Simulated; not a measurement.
# C2H3O (vinyloxy radical) at UHF/3-21G

What is the electronic atomisation energy of C2H3O (vinyloxy radical) at UHF/3-21G? 

Program for the calculation: unnamed code.

33 further runs of the same task are left out: 33 set aside as unsound or not needed. Runs told in other sessions of the task aren't counted.

### 1 Starting point

C2H3O has 6 atoms, charge 0, and is taken as a doublet. SMILES: `C=C[O]`. Geometry: relaxed at PBE0-D4/def2-TZVP.

Bond lengths: C1–C2 1.420 Å, C2–O3 1.226 Å, C1–H4 1.083 Å, C1–H5 1.083 Å, C2–H6 1.106 Å. Angles: C1–C2–O3 123.0°, C1–C2–H6 116.8°, O3–C2–H6 120.2°, C2–C1–H4 119.3°, C2–C1–H5 121.1°, H4–C1–H5 119.6°.

### 2 A single-point energy at UHF/3-21G

run.yaml reads:

```yaml
crystal:
  periodic: [false, false, false]
  atoms:
    - {symbol: C, position_ang: [-0.535600, 0.055800, -0.481000]}
    - {symbol: C, position_ang: [0.531200, -0.055700, 0.450000]}
    - {symbol: O, position_ang: [0.984900, -1.132800, 0.821000]}
    - {symbol: H, position_ang: [-0.977900, -0.844800, -0.889800]}
    - {symbol: H, position_ang: [-0.912600, 1.024000, -0.787600]}
    - {symbol: H, position_ang: [0.952100, 0.889600, 0.841100]}
basis:
  gaussian: {orbitals: 3-21G.json}
magnetization: {spin_polarized: true, initial_magnetization: 1}
hamiltonian: {xc: hf}
accuracy: high
output: {orbitals: {seedname: orbitals}}
```

The basis set 3-21G is read from a file made from the Basis Set Exchange's data (not shown).

On the command line:

```console
$ dft run run.yaml --threads 1 --pin off --max-ram 2610MiB --events-out events.jsonl --progress --plain --runs-dir runs
```

What it wrote:

```text
Warning: RAYON_NUM_THREADS=1 ignored (pool sized by the plan → 1); use --threads N
Functional definition: HF
  name "HF"
  exchange = exact_x
  correlation = 0
717 factors; integrals over basis functions are off by at most 8.7e-9 eV
mean field evaluation 1: about -4117.8265 eV, gradient 2.2e1 eV
mean field evaluation 2: about -4118.0428 eV, gradient 2.3e1 eV
mean field evaluation 4: about -4120.6856 eV, gradient 2.9e0 eV
mean field evaluation 8: about -4121.0446 eV, gradient 7.3e-1 eV
mean field evaluation 16: about -4121.0727 eV, gradient 1.1e-5 eV
mean field evaluation 32: about -4121.0699 eV, gradient 3.6e-1 eV
mean field evaluation 64: about -4119.7034 eV, gradient 5.3e-1 eV
mean field -4121.07267310 eV, -151.4466273729 hartree, gradient 3.6e-8 eV, S^2 0.955843; 0 other end points of the search recorded, 0 dependent functions left out
reference -4121.07267310 eV, -151.4466273729 hartree; 12, 11 occupied and 21, 22 virtual orbitals, 717 factors
Total energy: -4121.07267310 eV, -151.4466273729 hartree
```

Wall time 0.34 s (1 thread of Arm Neoverse V2, shared host).

### 3 The C atom

input.yaml reads:

```yaml
crystal:
  periodic: [false, false, false]
  atoms:
    - symbol: C
      position_ang: [0.000000, 0.000000, 0.000000]
basis:
  gaussian:
    orbitals: 3-21G.json
magnetization:
  spin_polarized: true
  initial_magnetization: 2
hamiltonian:
  xc: hf
accuracy: high
```

The basis set 3-21G is read from a file made from the Basis Set Exchange's data (not shown).

On the command line:

```console
$ dft run input.yaml --threads 1 --pin off --max-ram 2610MiB --events-out events.jsonl --progress --plain --runs-dir runs
```

What it wrote:

```text
Warning: RAYON_NUM_THREADS=1 ignored (pool sized by the plan → 1); use --threads N
Functional definition: HF
  name "HF"
  exchange = exact_x
  correlation = 0
42 factors; integrals over basis functions are off by at most 9.6e-9 eV
mean field evaluation 1: about -1019.7341 eV, gradient 4.9e0 eV
mean field evaluation 2: about -1019.7347 eV, gradient 4.9e0 eV
mean field evaluation 4: about -1019.9117 eV, gradient 1.9e-1 eV
mean field evaluation 8: about -1019.9119 eV, gradient 6.4e-5 eV
mean field evaluation 16: about -1019.9118 eV, gradient 6.1e-2 eV
mean field evaluation 32: about -1019.9119 eV, gradient 2.8e-8 eV
mean field -1019.91186813 eV, -37.4810698326 hartree, gradient 2.8e-8 eV, S^2 2.000971; 2 other end points of the search recorded, 0 dependent functions left out
reference -1019.91186813 eV, -37.4810698326 hartree; 4, 2 occupied and 5, 7 virtual orbitals, 42 factors
Total energy: -1019.91186813 eV, -37.4810698326 hartree
```

Run time: 0.04 s. Hardware: 1 thread of Arm Neoverse V2, shared host.

### 4 The H atom

in.yaml reads:

```yaml
crystal:
  periodic: [false, false, false]
  atoms:
    - symbol: H
      position_ang: [0.000000, 0.000000, 0.000000]
basis:
  gaussian: {orbitals: 3-21G.json}
hamiltonian: {xc: hf}
accuracy: high
magnetization: {spin_polarized: true, initial_magnetization: 1}
```

The basis set 3-21G is read from a file made from the Basis Set Exchange's data (not shown).

On the command line:

```console
$ dft run in.yaml --threads 1 --pin off --max-ram 2610MiB --events-out events.jsonl --progress --plain --runs-dir runs
```

What it wrote:

```text
Warning: RAYON_NUM_THREADS=1 ignored (pool sized by the plan → 1); use --threads N
Functional definition: HF
  name "HF"
  exchange = exact_x
  correlation = 0
3 factors; integrals over basis functions are off by at most 1.3e-8 eV
mean field evaluation 1: about -13.4868 eV, gradient 1.3e0 eV
mean field evaluation 2: about -13.4868 eV, gradient 1.3e0 eV
mean field evaluation 4: about -13.5023 eV, gradient 2.1e-5 eV
mean field evaluation 8: about -13.5023 eV, gradient 1.0e-12 eV
mean field -13.50225274 eV, -0.4961986360 hartree, gradient 4.5e-8 eV, S^2 0.750000; 0 other end points of the search recorded, 0 dependent functions left out
reference -13.50225274 eV, -0.4961986360 hartree; 1, 0 occupied and 1, 2 virtual orbitals, 3 factors
Total energy: -13.50225274 eV, -0.4961986360 hartree
```

Wall time 0.04 s (1 thread of Arm Neoverse V2, shared host).

### 5 The O atom at the same level

in.yaml reads:

```yaml
crystal:
  periodic: [false, false, false]
  atoms:
    - {symbol: O, position_ang: [0.000000, 0.000000, 0.000000]}
basis:
  gaussian: {orbitals: 3-21G.json}
magnetization: {spin_polarized: true, initial_magnetization: 2}
accuracy: high
hamiltonian: {xc: hf}
```

The basis set 3-21G is read from a file made from the Basis Set Exchange's data (not shown).

Run the same way, it converges to -74.39366 Eh (log not shown).

### 6 Summary of results

Level: UHF/3-21G.

| quantity | value |
| --- | --- |
| molecule: total energy | -151.44663 Eh |
| molecule: HOMO energy (highest over α and β) | -11.37 eV |
| molecule: LUMO energy (lowest over α and β) | 2.45 eV |
| molecule: ⟨S²⟩ | 0.956 |
| C atom: total energy | -37.48107 Eh |
| C atom: ⟨S²⟩ | 2.001 |
| H atom: total energy | -0.49620 Eh |
| H atom: ⟨S²⟩ | 0.750 |
| O atom: total energy | -74.39366 Eh |
| O atom: ⟨S²⟩ | 2.001 |
| electronic atomisation energy | 16.388 eV |

**Reading.** Taking the molecule apart into free atoms costs 16.39 eV (1581 kJ/mol), before zero-point energy and without spin-orbit coupling. Hartree–Fock lacks the correlation of the bonding pairs, which as a rule makes this value much too low; in minimal bases other errors can mask that. The basis has no polarisation functions, which makes bonds too weak. ⟨S²⟩ (molecule) is 0.96 where a pure doublet has 0.75: the reference is spin-contaminated.
